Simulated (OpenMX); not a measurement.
# WS in OpenMX: the effect of dispersion

The system is WS.

```xyz
2
Lattice="3.4448 0.0000 0.0000 0.0000 3.4448 0.0000 0.0000 0.0000 3.4448" Properties=species:S:1:pos:R:3 pbc="T T T"
W     1.7224    1.7224    1.7224
S     0.0000    0.0000    0.0000
```

The cell was built by a generator and needn't be a form met in nature.

Alike in all runs:

```yaml
Program: OpenMX 3.8.5
Task: single point
Functional: PBE
Potentials_or_basis: OpenMX 2013 PBE set, W7.0-s3p2d2f1, S7.0-s2p2d1f1, grid cutoff 400 Ry
k_mesh: 7 × 7 × 7
Occupations: fermi-dirac, width 0.05 eV
Spin: no spin polarisation
```

```tsv
dispersion	pressure (GPa)
none	?
D3	-38.6
D3(BJ)	-39.3
D4	-39.1
```

What does the run with dispersion none give?

Pressure -35.5 GPa.

Caveats: the pressure on the cell as given is tens of GPa; the basis of atomic orbitals isn't converged, which shifts pressures, moduli and gaps; pairwise dispersion overbinds metals, which lowers pressure and volume (some runs).

Wall times with 2 atoms in the input: PBE single point, 83 s; PBE+D3(BJ) single point, 83 s; PBE+D3 single point, 83 s; PBE+D4 single point, 83 s. They ran on one thread of Arm Neoverse V2. The times give a sense of scale, and aren't a controlled comparison. The hosts were shared with other jobs, which can slow a run.
